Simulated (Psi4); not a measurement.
# UB97-3c/def2-mTZVP (density fitting, core potential) run of SnH3 (SMILES [SnH3]), part 2 of 2

Psi4 1.11.

## 3. A single-point energy at UB97-3c/def2-mTZVP (density fitting, core potential, C-PCM tetrahydrofuran)

The input, job.dat:

```
memory 1.6 GB

molecule {
  0 2
  Sn     0.280200    -0.211600    -0.271700
  H      1.055200     0.011000     1.241700
  H     -1.125000    -1.172200    -0.064000
  H     -0.154900     1.312500    -0.926300
  symmetry c1
}

set {
  reference uks
  scf_type  df
  pcm       true
}

pcm = {
  Units = Angstrom
  Medium {
    SolverType = CPCM
    Solvent = THF
  }
  Cavity {
    Type = GePol
    RadiiSet = UFF
    Scaling = False
    Area = 0.3
    Mode = Implicit
  }
}

energy_value, wavefunction = energy('b97-3c', return_wfn=True)
```

The run is started by

```bash
psi4 -n 1 job.dat job.out
```

job.out:

```text
Psi4 1.11 release

  PCM or DDX continuum solvation does not make use of molecular symmetry: further calculations in C1 point group.

   => Loading Basis Set <=

    Name: DEF2-MTZVP
    Role: ORBITAL
    Keyword: BASIS

    !!!  WARNING: ECP capability is in beta. Please check occupations closely.  !!!

   => B973C: Empirical Dispersion <=

        s6 =       1.000000
        s8 =       1.500000
        a1 =       0.370000
        a2 =       4.100000
        s9 =       1.000000

         ---------------------------------------------------------
                                   SCF
                              UKS Reference
                        1 Threads,   1525 MiB Core
         ---------------------------------------------------------

  ==> Geometry <==

    Molecular point group: c1
    Full point group: C1

    Geometry (in Angstrom), charge = 0, multiplicity = 2:

       Center              X                  Y                   Z               Mass
    ------------   -----------------  -----------------  -----------------  -----------------
         SN           0.008734025595    -0.006444961532    -0.008743863979   119.902201630000
         H            0.783734025595     0.216155038468     1.504656136021     1.007825032230
         H           -1.396465974405    -0.967044961532     0.198956136021     1.007825032230
         H           -0.426365974405     1.517655038468    -0.663343863979     1.007825032230

  Running in c1 symmetry.

  Rotational constants: A =      3.43553  B =      3.43536  C =      2.12854 [cm^-1]
  Rotational constants: A = 102994.45594  B = 102989.53702  C =  63812.04097 [MHz]
  Nuclear repulsion =   20.933398960836097

  Charge       = 0
  Multiplicity = 2
  Electrons    = 25
  Nalpha       = 13
  Nbeta        = 12

  ==> Algorithm <==

  SCF Algorithm Type is DF.
  DIIS enabled.
  MOM disabled.
  Fractional occupation disabled.
  Guess Type is SAD.
  Energy threshold   = 1.00e-06
  Density threshold  = 1.00e-06
  Integral threshold = 1.00e-12

  ==> Primary Basis <==

  Basis Set: DEF2-MTZVP
    Blend: DEF2-MTZVP
    Number of shells: 23
    Number of basis functions: 45
    Number of Cartesian functions: 48
    Spherical Harmonics?: true
    Max angular momentum: 2

  Core potential: DEF2-MTZVP
    Number of shells: 4
    Number of ECP primitives: 18
    Number of ECP core electrons: 28
    Max angular momentum: 3

  ==> DFT Potential <==

   => LibXC <=

    Version 7.1.2

   => Composite Functional: B973C <=

    Deriv               =              1
    GGA                 =           TRUE
    Meta                =          FALSE

    Exchange Hybrid     =          FALSE
    MP2 Hybrid          =          FALSE

   => Exchange-Correlation Functionals <=

   => LibXC Density Thresholds  <==

    XC_GGA_XC_B97_3C:  1.00E-14

   => Molecular Quadrature <=

    Radial Scheme          =       TREUTLER
    Pruning Scheme         =           NONE
    Nuclear Scheme         =       TREUTLER

    Blocking Scheme        =         OCTREE
    BS radius alpha        =              1
    Pruning alpha          =              1
    Radial Points          =             75
    Spherical Points       =            302
    Total Points           =          87700
    Total Blocks           =            715
    Max Points             =            256
    Max Functions          =             45
    Weights Tolerance      =       1.00E-15

   => Loading Basis Set <=

    Name: (DEF2-MTZVP AUX)
    Role: JKFIT
    Keyword: DF_BASIS_SCF

  **PSI4:PCMSOLVER Interface Active**

-----------------------------------------------------------------------
   PCMSolver: An Open Source API for the Polarizable Continuum Model
                   PCMSolver undefined+0c386ac

 Source repository:
 Documentation:
 PCMSolver initialized on: Tuesday, 08 December 2026 07:16 PM
-----------------------------------------------------------------------

~~~~~~~~~~ PCMSolver ~~~~~~~~~~
Using CODATA 2010 set of constants.
Input parsing done API-side
========== Cavity
Atomic radii set:
Cavity type: GePol
Average tesserae area = 0.3 Ang^2
Solvent probe radius = 2.9 Ang
Number of spheres = 4 [initial = 4; added = 0]
Number of finite elements = 297 (3 pruned)
Number of irreducible finite elements = 297
============ Spheres list (in Angstrom)
 Sphere   on   Radius   Alpha       X            Y            Z
-------- ---- -------- ------- -----------  -----------  -----------
   1      Sn    2.1960   1.00     0.008734     -0.006445     -0.008744
   2      H    1.4430   1.00     0.783734     0.216155     1.504656
   3      H    1.4430   1.00     -1.396466     -0.967045     0.198956
   4      H    1.4430   1.00     -0.426366     1.517655     -0.663344
========== Static solver
Solver Type: C-PCM
PCM matrix hermitivitized
Correction = 0.00
============ Medium
Medium initialized from solvent built-in data.
Solvent name:          Tetrahydrofurane
Static  permittivity = 7.58
Optical permittivity = 1.97
Solvent radius =       2.90 Ang
.... Inside
Green's function type: vacuum
.... Outside
Green's function type: uniform dielectric
Permittivity = 7.58

  ==> Integral Setup <==

  DFHelper Memory: AOs need 0.005 GiB; user supplied 1.018 GiB.
  SCF_SUBTYPE=INCORE selected. In-core MEM_DF algorithm will be used.
  Using in-core AOs.

  ==> MemDFJK: Density-Fitted J/K Matrices <==

    J tasked:                   Yes
    K tasked:                    No
    wK tasked:                   No
    Memory [MiB]:              1041
    Algorithm:                 Core
    Schwarz Cutoff:           1E-12
    Mask sparsity (%):       0.0000
    Fitting Condition:        1E-10

   => Auxiliary Basis Set <=

  Basis Set: (DEF2-MTZVP AUX)
    Blend: DEF2-UNIVERSAL-JKFIT
    Number of shells: 64
    Number of basis functions: 272
    Number of Cartesian functions: 369
    Spherical Harmonics?: true
    Max angular momentum: 5

  Cached 100.0% of DFT collocation blocks in 0.100 [GiB].

  Minimum eigenvalue in the overlap matrix is 4.2275772498E-03.
  Reciprocal condition number of the overlap matrix is 9.6742261476E-04.
    Using symmetric orthogonalization.

  ==> Pre-Iterations <==

  SCF Guess: Superposition of Atomic Densities via on-the-fly atomic UHF (no occupation information).

   -------------------------
    Irrep   Nso     Nmo
   -------------------------
     A         45      45
   -------------------------
    Total      45      45
   -------------------------

  ==> Iterations <==

                           Total Energy        Delta E     RMS |[F,P]|

   @DF-UKS iter SAD:  -215.26667368164507   -2.15267e+02   0.00000e+00
   @DF-UKS iter   1:  -216.24470499999890   -9.78031e-01   1.40759e-02 ADIIS/DIIS
   @DF-UKS iter   2:  -216.22462082862182    2.00842e-02   1.79068e-02 ADIIS/DIIS
   @DF-UKS iter   3:  -216.42395785078438   -1.99337e-01   5.43836e-04 ADIIS/DIIS
   @DF-UKS iter   4:  -216.42457822561650   -6.20375e-04   1.49315e-04 ADIIS/DIIS
   @DF-UKS iter   5:  -216.42462596955909   -4.77439e-05   4.40258e-05 DIIS
   @DF-UKS iter   6:  -216.42463011194909   -4.14239e-06   7.96807e-06 DIIS
   @DF-UKS iter   7:  -216.42463026899273   -1.57044e-07   1.69968e-06 DIIS
   @DF-UKS iter   8:  -216.42463027610444   -7.11171e-09   4.79927e-07 DIIS
  Energy and wave function converged.

  ==> Post-Iterations <==

   Electrons on quadrature grid:
      Nalpha   =   12.9999995904 ; deviation = -4.096e-07
      Nbeta    =   11.9999998518 ; deviation = -1.482e-07
      Ntotal   =   24.9999994422 ; deviation = -5.578e-07

   @Spin Contamination Metric:   1.531106228E-03
   @S^2 Expected:                7.500000000E-01
   @S^2 Observed:                7.515311062E-01
   @S   Expected:                5.000000000E-01
   @S   Observed:                5.000000000E-01

    Orbital Energies [Eh]
    ---------------------

    Alpha Occupied:

       1A     -4.901871     2A     -3.283438     3A     -3.280126
       4A     -3.280126     5A     -0.944789     6A     -0.944787
       7A     -0.943595     8A     -0.940477     9A     -0.940477
      10A     -0.461148    11A     -0.289570    12A     -0.289568
      13A     -0.174244

    Alpha Virtual:

      14A     -0.002830    15A      0.015860    16A      0.015871
      17A      0.088527    18A      0.088528    19A      0.097838
      20A      0.143802    21A      0.150766    22A      0.150774
      23A      0.252432    24A      0.282568    25A      0.282578
      26A      0.351063    27A      0.417610    28A      0.417631
      29A      0.655243    30A      0.665945    31A      0.665947
      32A      1.045284    33A      1.045289    34A      1.070568
      35A      1.164955    36A      1.164970    37A      2.287964
      38A      2.333423    39A      2.333435    40A      2.892396
      41A     35.918646    42A     36.771749    43A     36.789843
      44A     36.789844    45A    113.533039

    Beta Occupied:

       1A     -4.901310     2A     -3.282158     3A     -3.279959
       4A     -3.279958     5A     -0.941900     6A     -0.941898
       7A     -0.939098     8A     -0.937637     9A     -0.937637
      10A     -0.445150    11A     -0.280670    12A     -0.280668

    Beta Virtual:

      13A     -0.156056    14A      0.001838    15A      0.017968
      16A      0.017977    17A      0.097440    18A      0.097442
      19A      0.098985    20A      0.142680    21A      0.142687
      22A      0.148912    23A      0.246215    24A      0.290993
      25A      0.291000    26A      0.350272    27A      0.411560
      28A      0.411575    29A      0.662328    30A      0.668439
      31A      0.668441    32A      1.059644    33A      1.059649
      34A      1.090792    35A      1.177441    36A      1.177457
      37A      2.294366    38A      2.339812    39A      2.339827
      40A      2.899525    41A     35.920344    42A     36.775516
      43A     36.790144    44A     36.790145    45A    113.530889

    Final Occupation by Irrep:
              A
    DOCC [    12 ]
    SOCC [     1 ]
    NA   [    13 ]
    NB   [    12 ]

  @DF-UKS Final Energy:  -216.42463027610444

   => Energetics <=

    Nuclear Repulsion Energy =             20.9333989608360973
    One-Electron Energy =                -419.7482893668546922
    Two-Electron Energy =                 201.9078485024679708
    DFT Exchange-Correlation Energy =     -19.5053384283232738
    Empirical Dispersion Energy =          -0.0104194375612335
    VV10 Nonlocal Energy =                  0.0000000000000000
    PCM Polarization Energy =              -0.0018305066692759
    Total Energy =                       -216.4246302761044376

  UHF NO Occupations:
  HONO-2 :   11  A 1.9998044
  HONO-1 :   12  A 1.9996931
  HONO-0 :   13  A 1.0000000
  LUNO+0 :   14  A 0.0003069
  LUNO+1 :   15  A 0.0001956
  LUNO+2 :   16  A 0.0001955
  LUNO+3 :   17  A 0.0000219

Computation Completed

Properties will be evaluated at   0.000000,   0.000000,   0.000000 [a0]

Properties computed using the SCF density matrix

 Multipole Moments:

 ------------------------------------------------------------------------------------
     Multipole            Electronic (a.u.)      Nuclear  (a.u.)        Total (a.u.)
 ------------------------------------------------------------------------------------

 L = 1.  Multiply by 2.5417464519 to convert [e a0] to [Debye]
 Dipole X            :          1.7093416           -1.6005023            0.1088393
 Dipole Y            :         -1.2615107            1.1810334           -0.0804773
 Dipole Z            :         -1.7114648            1.6023052           -0.1091596
 Magnitude           :                                                    0.1738919

 ------------------------------------------------------------------------------------

	total time  =          3 seconds =       0.05 minutes

    Psi4 run time: 0:00:03.59
```

Run time: 4.5 s. Hardware: 1 thread of INTEL XEON PLATINUM 8581C at 2.30GHz (Emerald Rapids), shared host; peak memory 0.32 GiB.

## 4. Results

This closing draws on all 2 parts.

Level: UB97-3c/def2-mTZVP (density fitting, core potential).

```
                                                  quantity          value
                                   gas phase: total energy  -216.42302 Eh
                                  gas phase: dipole moment         0.28 D
             gas phase: HOMO energy (highest over α and β)       -5.06 eV
              gas phase: LUMO energy (lowest over α and β)       -4.55 eV
                                           gas phase: ⟨S²⟩          0.752
                      C-PCM, tetrahydrofuran: total energy  -216.42463 Eh
                     C-PCM, tetrahydrofuran: dipole moment         0.44 D
C-PCM, tetrahydrofuran: HOMO energy (highest over α and β)       -4.74 eV
 C-PCM, tetrahydrofuran: LUMO energy (lowest over α and β)       -4.25 eV
        C-PCM, tetrahydrofuran: solvent term in the energy    -4.8 kJ/mol
                              C-PCM, tetrahydrofuran: ⟨S²⟩          0.752
          energy change from gas to solvent at fixed shape      -0.044 eV
```

In words: The solvent model (C-PCM, tetrahydrofuran) lowers the energy by 0.04 eV (−1.0 kcal/mol) at the same shape. It holds the electrostatic part alone, without cavity or dispersion terms.
